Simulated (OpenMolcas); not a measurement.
**GaNH2ClF (SMILES [NH2][Ga]([F])[Cl]), step by step**

Aim: the energy (HF/ANO-RCC-MB), then the energy (CASSCF(2,2)/ANO-RCC-VDZP), then the energy along one coordinate (CASPT2(2,2)/ANO-RCC-VDZP), then the energy along one coordinate (SC-NEVPT2(2,2)/ANO-RCC-VDZP), then the energy along one coordinate (MC-PDFT[tPBE](2,2)/ANO-RCC-VDZP) of GaNH2ClF. 

Program for the calculation: OpenMolcas 26.06.

### 1 The molecule

GaNH2ClF: 6 atoms, total charge 0, spin state singlet. As SMILES, `[NH2][Ga]([F])[Cl]`. The coordinates come from a PBE0-D4/def2-TZVP relaxation.

Bond lengths: N1–Ga2 1.791 Å, Ga2–F3 1.743 Å, Ga2–Cl4 2.117 Å, N1–H5 1.005 Å, N1–H6 1.005 Å. Angles: N1–Ga2–F3 119.0°, N1–Ga2–Cl4 124.0°, F3–Ga2–Cl4 116.9°, Ga2–N1–H5 121.8°, Ga2–N1–H6 122.2°, H5–N1–H6 113.3°.

### 2 A single-point energy at HF/ANO-RCC-MB (DKH2) (run 1)

mol.xyz

```xyz
6

N     -0.193400     1.027000    -0.045900
Ga     0.233000    -0.711000     0.012900
F      1.569300    -1.221300     1.009300
Cl    -0.740100    -2.208600    -1.123700
H      0.201900     1.691500     0.596800
H     -1.028600     1.358600    -0.495600
```

step1.inp

```
* ClFGaH2N Hartree-Fock

&GATEWAY
 Coord=mol.xyz
 Basis=ANO-RCC-MB
 Group=NoSym

&SEWARD

&SCF
 PrOrbitals=0

&LOCALISATION
 Occupied
 Freeze
 Pipek-Mezey

&LOCALISATION
 FileOrb=$Project.LocOrb
 Virtual
 Pipek-Mezey
```

Command:

```
$ export MOLCAS_MEM=1860
$ pymolcas step1.inp > step1.log
```

Standard output (excerpt; [...] marks lines left out):

```text
--- Start Module: gateway ---
[...]
--- Stop Module: gateway /rc=_RC_ALL_IS_WELL_ ---
[...]
      Basis functions           39
[...]
       Convergence after  10 Iterations
[...]
::    Total SCF energy                              -2558.2083112377
[...]
      Total spin, S                                     0.0000000000
[...]
      Total electronic charge=   66.000000
      Total            charge=   -0.000000
[...]
      Dipole Moment (debye):
      Origin of the operator (angstrom)=    0.1184   -0.9501   -0.1423
                   X= -1.1258E+00               Y=  3.4203E+00               Z=  4.5617E-01           Total=  3.6296E+00
      Quadrupole Moment (debye*angstrom):
[...]
--- Start Module: localisation ---
[...]
--- Stop Module: localisation /rc=_RC_ALL_IS_WELL_ ---
--- Start Module: localisation ---
[...]
--- Stop Module: localisation /rc=_RC_ALL_IS_WELL_ ---
[...]
```

Run time: 4.2 s. Hardware: 1 thread of Intel Xeon 6975P-C (Granite Rapids), shared host; peak memory 0.41 GiB.

### 3 A single-point energy at CASSCF(2,2)/ANO-RCC-VDZP (DKH2, RICD fitting) (run 2)

mol.xyz is that of step 2.

step2.inp

```
* ClFGaH2N CASSCF
&GATEWAY
Coord=mol.xyz
Basis=ANO-RCC-MB
Group=NoSym
&SEWARD
&RASSCF
FileOrb=$CurrDir/step1.LocOrb
Alter=2
1 17 33
1 34 36
Spin=1
Nactel=2 0 0
Inactive=32
Ras2=2
OrbListing=Nothing
>>> COPY $Project.RunFile RUNFIL1
>>> COPY $Project.RasOrb INPORB
&GATEWAY
Coord=mol.xyz
Basis=ANO-RCC-VDZP
Group=NoSym
RICD
&SEWARD
>>> COPY $Project.RunFile RUNFIL2
&EXPBAS
&RASSCF
FileOrb=$Project.ExpOrb
Spin=1
Nactel=2 0 0
Inactive=32
Ras2=2
OrbListing=Nothing
OrbAppear=Compact
```

Command:

```
$ export MOLCAS_MEM=1860
$ pymolcas step2.inp > step2.log
```

Standard output (excerpt; [...] marks lines left out):

```text
--- Start Module: gateway ---
[...]
      Basis functions           39
[...]
      Number of active orbitals                  2
[...]
      Spin quantum number                      0.0
[...]
      Active orbitals                            2
[...]
      Number of CSFs                             3
[...]
      Number of root(s) required                 1
[...]
      Convergence after 15 iterations
[...]
      printout of CI-coefficients larger than  0.05 for root  1
      energy=   -2558.219704
      conf/sym  11     Coeff  Weight
             1  20   0.99510 0.99022
             3  02  -0.09892 0.00978
      Natural orbitals and occupation numbers for root  1
      sym 1:   1.980431   0.019569
      ************************************************************************************************************************
      *                                                    Final results                                                     *
[...]
::    RASSCF root number  1 Total energy:  -2558.21970428
[...]
      Basis functions           83
[...]
      Convergence after 21 iterations
[...]
::    RASSCF root number  1 Total energy:  -2558.43578909
[...]
      Total electronic charge=   66.000000
      Total            charge=   -0.000000
[...]
```

It took 11 s on 1 thread of Intel Xeon 6975P-C (Granite Rapids), shared host; peak memory 0.41 GiB.

### 4 An energy scan at CASPT2(2,2)/ANO-RCC-VDZP (DKH2, RICD fitting, ipea shift 0.25 Eh, pt2 variant SS) (run 3)

step3.inp

```
* ClFGaH2N CASPT2
>>> COPY $CurrDir/step2.RasOrb $Project.RasOrb
>>> ForEach K in (1, 2, 3, 4, 5, 6, 7, 8, 9)
&gateway
coord
$CurrDir/point$K.xyz
basis
ANO-RCC-VDZP
group
NoSym
ricd
&seward
&rasscf
fileorb
$Project.RasOrb
spin
1
nactel
2 0 0
inactive
32
ras2
2
orblisting
Nothing
orbappear
Compact
&caspt2
imaginary
0.2
frozen
16
>>> EndDo
```

Command:

```
$ export MOLCAS_MEM=1860
$ pymolcas step3.inp > step3.log
```

Standard output:

```text
--- Start Module: gateway ---

                                              &GATEWAY

                       available to each process: 1.9 GB of memory, 1 thread

++    Symmetry information:
      ---------------------

                    Character Table for C1

                             E
                    a        1  x, y, xy, Rz, z, xz, Ry, yz, Rx, I
--

++    Basis set information:
      ----------------------

      Basis set label: N.ANO-RCC...3S2P1D.

      Electronic valence basis set:
      ------------------
      Associated Effective Charge   7.000000 au
      Associated Actual Charge      7.000000 au
      Nuclear Model: Point charge

      Shell  nPrim  nBasis  Cartesian Spherical Contaminant
         s      14       3        X
         p       9       2        X
         d       4       1                 X

      Basis set label: GA.ANO-RCC...5S4P2D.

      Electronic valence basis set:
      ------------------
      Associated Effective Charge  31.000000 au
      Associated Actual Charge     31.000000 au
      Nuclear Model: Point charge

      Shell  nPrim  nBasis  Cartesian Spherical Contaminant
         s      20       5        X
         p      17       4        X
         d      11       2                 X

      Basis set label: F.ANO-RCC...3S2P1D.

      Electronic valence basis set:
      ------------------
      Associated Effective Charge   9.000000 au
      Associated Actual Charge      9.000000 au
      Nuclear Model: Point charge

      Shell  nPrim  nBasis  Cartesian Spherical Contaminant
         s      14       3        X
         p       9       2        X
         d       4       1                 X

      Basis set label: CL.ANO-RCC...4S3P1D.

      Electronic valence basis set:
      ------------------
      Associated Effective Charge  17.000000 au
      Associated Actual Charge     17.000000 au
      Nuclear Model: Point charge

      Shell  nPrim  nBasis  Cartesian Spherical Contaminant
         s      17       4        X
         p      12       3        X
         d       5       1                 X

      Basis set label: H.ANO-RCC...2S1P.

      Electronic valence basis set:
      ------------------
      Associated Effective Charge   1.000000 au
      Associated Actual Charge      1.000000 au
      Nuclear Model: Point charge

      Shell  nPrim  nBasis  Cartesian Spherical Contaminant
         s       8       2        X
         p       4       1        X
--

++    Molecular structure info:
      -------------------------

                    ************************************************
                    **** Cartesian Coordinates / bohr, angstrom ****
                    ************************************************

     Center  Label                x              y              z                     x              y              z
        1      N1              -0.113059       1.844358       0.101473             -0.059828       0.975992       0.053697
        2      GA2              0.692721      -1.439986       0.212589              0.366572      -0.762008       0.112497
        3      F3               2.965547      -2.307923       1.907301              1.569300      -1.221300       1.009300
        4      CL4             -1.146172      -4.270040      -1.935274             -0.606528      -2.259608      -1.024103
        5      H5               0.633950       3.100081       1.316000              0.335472       1.640492       0.696397
        6      H6              -1.691358       2.470991      -0.748337             -0.895028       1.307592      -0.396003

                    ***************************************
                    *    InterNuclear Distances / bohr    *
                    ***************************************

               1 N1            2 GA2           3 F3            4 CL4           5 H5            6 H6
    1 N1       0.000000
    2 GA2      3.383569        0.000000
    3 F3       5.475423        2.964979        0.000000
    4 CL4      6.526984        4.000506        5.959993        0.000000
    5 H5       1.899984        4.672599        5.918824        8.249745        0.000000
    6 H6       1.898914        4.680059        7.181726        6.866407        3.172428        0.000000

                    *******************************************
                    *    InterNuclear Distances / angstrom    *
                    *******************************************

               1 N1            2 GA2           3 F3            4 CL4           5 H5            6 H6
    1 N1       0.000000
    2 GA2      1.790508        0.000000
    3 F3       2.897469        1.568999        0.000000
    4 CL4      3.453931        2.116976        3.153893        0.000000
    5 H5       1.005428        2.472633        3.132107        4.365577        0.000000
    6 H6       1.004862        2.476580        3.800406        3.633546        1.678776        0.000000

                    **************************************
                    *    Valence Bond Angles / degree    *
                    **************************************
                          Atom centers                 Phi
                      5 H5       1 N1       6 H6       113.25
--

            Nuclear Potential Energy            373.62869502 au

--- Stop Module: gateway /rc=_RC_ALL_IS_WELL_ ---
--- Module gateway spent 2 seconds ---

--- Start Module: seward ---

                                              &SEWARD

                       available to each process: 1.9 GB of memory, 1 thread

[... 134 lines left out ...]
      Convergence after 16 iterations
[... 12 lines left out ...]
      conf/sym  11     Coeff  Weight
[... 14 lines left out ...]
      RASSCF energy for state  1                  -2558.41347411
[... 42 lines left out ...]
      Dipole Moment (debye):
[... 119 lines left out ...]
      Imaginary shift                            0.20
[... 49 lines left out ...]
      Total energy:           -2559.1782608717
[... 297 lines left out ...]
                                         RASSCF iterations: Energy and convergence statistics
[... 22 lines left out ...]
      energy=   -2558.435787
[... 11 lines left out ...]
++    Final optimization conditions:
[... 17 lines left out ...]
      Von Neumann Entropy (Root   1) =  0.07905
[... 106 lines left out ...]
 ###    WARNING: User changed nr of frozen orbitals.                         ###
[... 89 lines left out ...]
      Reference energy:       -2558.4357872605
[... 232 lines left out ...]
      Nuclear repulsion energy =  353.09509550
[... 90 lines left out ...]
      printout of CI-coefficients larger than  0.05 for root  1
[... 9 lines left out ...]
      *                                                    Final results                                                     *
[... 19 lines left out ...]
::    RASSCF root number  1 Total energy:  -2558.42593344
[... 96 lines left out ...]
      Spin density orbitals for root   1 are written to the SPDORB.1 file
[... 99 lines left out ...]
  FINAL CASPT2 RESULT:
[... 30 lines left out ...]
::    CASPT2 Root  1     Total energy:  -2559.19015768
[... 291 lines left out ...]
      Note: transformation to natural orbitals
[... 8 lines left out ...]
      Natural orbitals and occupation numbers for root  1
[... 20 lines left out ...]
      Final state energy(ies):
[... 98 lines left out ...]
      Natural orbitals for root   1 are written to the RASORB.1 file
[... 72 lines left out ...]
 Compute H0 matrices for state    1
[... 35 lines left out ...]
      Reference weight:           0.82238
[... 306 lines left out ...]
      Convergence after 29 iterations
[... 12 lines left out ...]
      conf/sym  11     Coeff  Weight
[... 14 lines left out ...]
      RASSCF energy for state  1                  -2558.34635470
[... 42 lines left out ...]
      Dipole Moment (debye):
[... 120 lines left out ...]
      Imaginary shift                            0.20
[... 50 lines left out ...]
      Total energy:           -2559.1050723122
[... 297 lines left out ...]
                                         RASSCF iterations: Energy and convergence statistics
[... 22 lines left out ...]
      energy=   -2558.305766
[... 11 lines left out ...]
++    Final optimization conditions:
[... 17 lines left out ...]
      Von Neumann Entropy (Root   1) =  0.59022
[... 107 lines left out ...]
 ###    WARNING: User changed nr of frozen orbitals.                         ###
[... 87 lines left out ...]
      Reference energy:       -2558.3057660246
[... 232 lines left out ...]
      Nuclear repulsion energy =  307.79646132
[... 90 lines left out ...]
      printout of CI-coefficients larger than  0.05 for root  1
[... 9 lines left out ...]
      *                                                    Final results                                                     *
[... 19 lines left out ...]
::    RASSCF root number  1 Total energy:  -2558.28551512
[... 97 lines left out ...]
      Spin density orbitals for root   1 are written to the SPDORB.1 file
[... 96 lines left out ...]
  FINAL CASPT2 RESULT:
[... 30 lines left out ...]
::    CASPT2 Root  1     Total energy:  -2559.01558870
[... 291 lines left out ...]
      Note: transformation to natural orbitals
[... 8 lines left out ...]
      Natural orbitals and occupation numbers for root  1
[... 20 lines left out ...]
      Final state energy(ies):
[... 99 lines left out ...]
      Natural orbitals for root   1 are written to the RASORB.1 file
[... 72 lines left out ...]
 Compute H0 matrices for state    1
[... 32 lines left out ...]
      Reference weight:           0.82985
[... 306 lines left out ...]
      Convergence after 36 iterations
[... 12 lines left out ...]
      conf/sym  11     Coeff  Weight
[... 14 lines left out ...]
      RASSCF energy for state  1                  -2558.27851990
[... 42 lines left out ...]
      Dipole Moment (debye):
[... 47 lines left out ...]
      NBO located      1.000 non-bonded electrons on atom GA2
      NBO located      1.000 non-bonded electrons on atom GA2
      NBO located      1.000 non-bonded electrons on atom GA2
      NBO located      1.000 non-bonded electrons on atom GA2
      NBO located      1.000 non-bonded electrons on atom GA2
      NBO located      1.000 non-bonded electrons on atom F3
      NBO located      1.000 non-bonded electrons on atom F3
      NBO located      1.011 non-bonded electrons on atom CL4
      NBO located      1.000 non-bonded electrons on atom CL4
      NBO located      1.000 non-bonded electrons on atom CL4
      NBO located      1.000 non-bonded electrons on atom CL4
      NBO located      1.000 non-bonded electrons on atom CL4
      NBO located      1.000 non-bonded electrons on atom CL4
      The remaining   11.089 electrons are to be considered as diffuse
--

--

      Average orbitals are written to the RASORB file
      Natural orbitals for root   1 are written to the RASORB.1 file
      Spin density orbitals for root   1 are written to the SPDORB.1 file

--- Stop Module: rasscf /rc=_RC_ALL_IS_WELL_ ---
--- Module rasscf spent 4 seconds ---

--- Start Module: caspt2 ---

                                              &CASPT2

                       available to each process: 1.9 GB of memory, 1 thread

 ###############################################################################
 ###    WARNING: User changed nr of frozen orbitals.                         ###
 ###############################################################################

++    Wave function specifications:
      -----------------------------

      Number of closed shell electrons          32
      Number of electrons in active shells       2
      Max number of holes in RAS1 space          0
      Max number of electrons in RAS3 space      0
      Number of inactive orbitals               16
      Number of active orbitals                  2
      Number of secondary orbitals              49
      Spin quantum number                      0.0
      State symmetry                             1
      Number of CSFs                             3
      Number of CASSCF root(s) available         1
      CASPT2 state passed to geometry opt.       1
      A file JOBMIX will be created
      This is a CASSCF or RASSCF reference function
--

++    Orbital specifications:
      -----------------------

      Symmetry species                           1
                                                 a
      Frozen orbitals                           16
      Inactive orbitals                         16
      Active orbitals                            2
      Secondary orbitals                        49
      Deleted orbitals                           0
      Number of basis functions                 83
--

++    CASPT2 specifications:
      ----------------------

      Type of calculation                        SS-CASPT2
      Fock operator                              state-specific
      IPEA shift                                 0.25
      Real shift                                 0.00
      Imaginary shift                            0.20
      The input orbitals will be transformed to quasi-canonical
--

--------------------------------------------------------------------------------
 Estimated memory requirements:
  POLY3 :                   250070
  RHS:                      601156
  SIGMA :                   583200
  PRPCTL:                        0
 Available workspace:    232487062

++ CASPT2 computation for group   1

********************************************************************************
 Multi-State initialization phase begins for group   1
--------------------------------------------------------------------------------
********************************************************************************
 Compute H0 matrices for state    1
--------------------------------------------------------------------------------
--------------------------------------------------------------------------------
 H0 matrices have been computed.

********************************************************************************
  CASPT2 EQUATION SOLUTION
--------------------------------------------------------------------------------

  Total nr of CASPT2 parameters:
   Before reduction:      421811
   After  reduction:      414267

 Variance of |WF0>:       3.3220441844

 The contributions to the second order correlation energy in atomic units.
-----------------------------------------------------------------------------------------------------------------------------
  IT.      VJTU        VJTI        ATVX        AIVX        VJAI        BVAT        BJAT        BJAI        TOTAL       RNORM
-----------------------------------------------------------------------------------------------------------------------------
   1    -0.000000   -0.000002   -0.000000   -0.010905   -0.023468   -0.000004   -0.055132   -0.629534   -0.719045    0.000935
   2    -0.000000   -0.000002   -0.000000   -0.010926   -0.023475   -0.000005   -0.055187   -0.629542   -0.719137    0.000067
   3    -0.000000   -0.000002   -0.000000   -0.010927   -0.023475   -0.000005   -0.055187   -0.629542   -0.719138    0.000009
-----------------------------------------------------------------------------------------------------------------------------

  FINAL CASPT2 RESULT:

      Reference energy:       -2558.2785198983
      E2 (Non-variational):      -0.7191368397
      Shift correction:          -0.0030168702
      E2 (Variational):          -0.7221537099
      Total energy:           -2559.0006736081
      Residual norm:              0.0000007972
      Reference weight:           0.83034

      Contributions to the CASPT2 correlation energy
      Active & Virtual Only:         -0.0000045011
      One Inactive Excited:          -0.0661138153
      Two Inactive Excited:          -0.6530185233

++ Denominators, etc.
--------------------------------------------------------------------------------------------------------------
 Report on small energy denominators, large coefficients, and large energy contributions.
CASE  SYMM ACTIVE-MIX  NON-ACTIVE INDICES          DENOMINATOR     RHS VALUE       COEFFICIENT     CONTRIBUTION
VJTU     1  Mu1.0001  In1.029                       0.24183731      0.00000013     -0.00012954     -0.00000000
VJTU     1  Mu1.0001  In1.030                       0.19021110     -0.00000002      0.00000438     -0.00000000
VJTU     1  Mu1.0001  In1.031                       0.18534463      0.00000017     -0.00007975     -0.00000000
[... 20 lines of this table left out ...]
BJAIM    1  Se1.050 In1.030 Se1.050 In1.031         2.34556361     -0.14586291      0.06174836     -0.00900680
--

   (Skipping property calculation,
    use PROP keyword to activate)
--

  Total CASPT2 energies:
::    CASPT2 Root  1     Total energy:  -2559.00067361

  A NEW JOBIPH FILE NAMED 'JOBMIX' IS PREPARED.
********************************************************************************
--- Stop Module: caspt2 /rc=_RC_ALL_IS_WELL_ ---

>>> END FOREACH

.##################.
.# Happy landing! #.
.##################.

    Timing: Wall=71.04 User=63.66 System=7.16
```

Run time: 71 s. Hardware: 1 thread of Intel Xeon 6975P-C (Granite Rapids), shared host; peak memory 0.24 GiB.

The scan, from its lowest point:

| F3–Ga2 (Å) | energy (kJ/mol) |
| --- | --- |
| 1.569 | 58.3 |
| 1.743 | 0.0 |
| 1.918 | 27.1 |
| 2.179 | 118.5 |
| 2.528 | 250.4 |
| 2.964 | 390.6 |
| 3.486 | 485.4 |
| 4.184 | 518.1 |
| 5.230 | 524.5 |

[end of part 1 of 3]
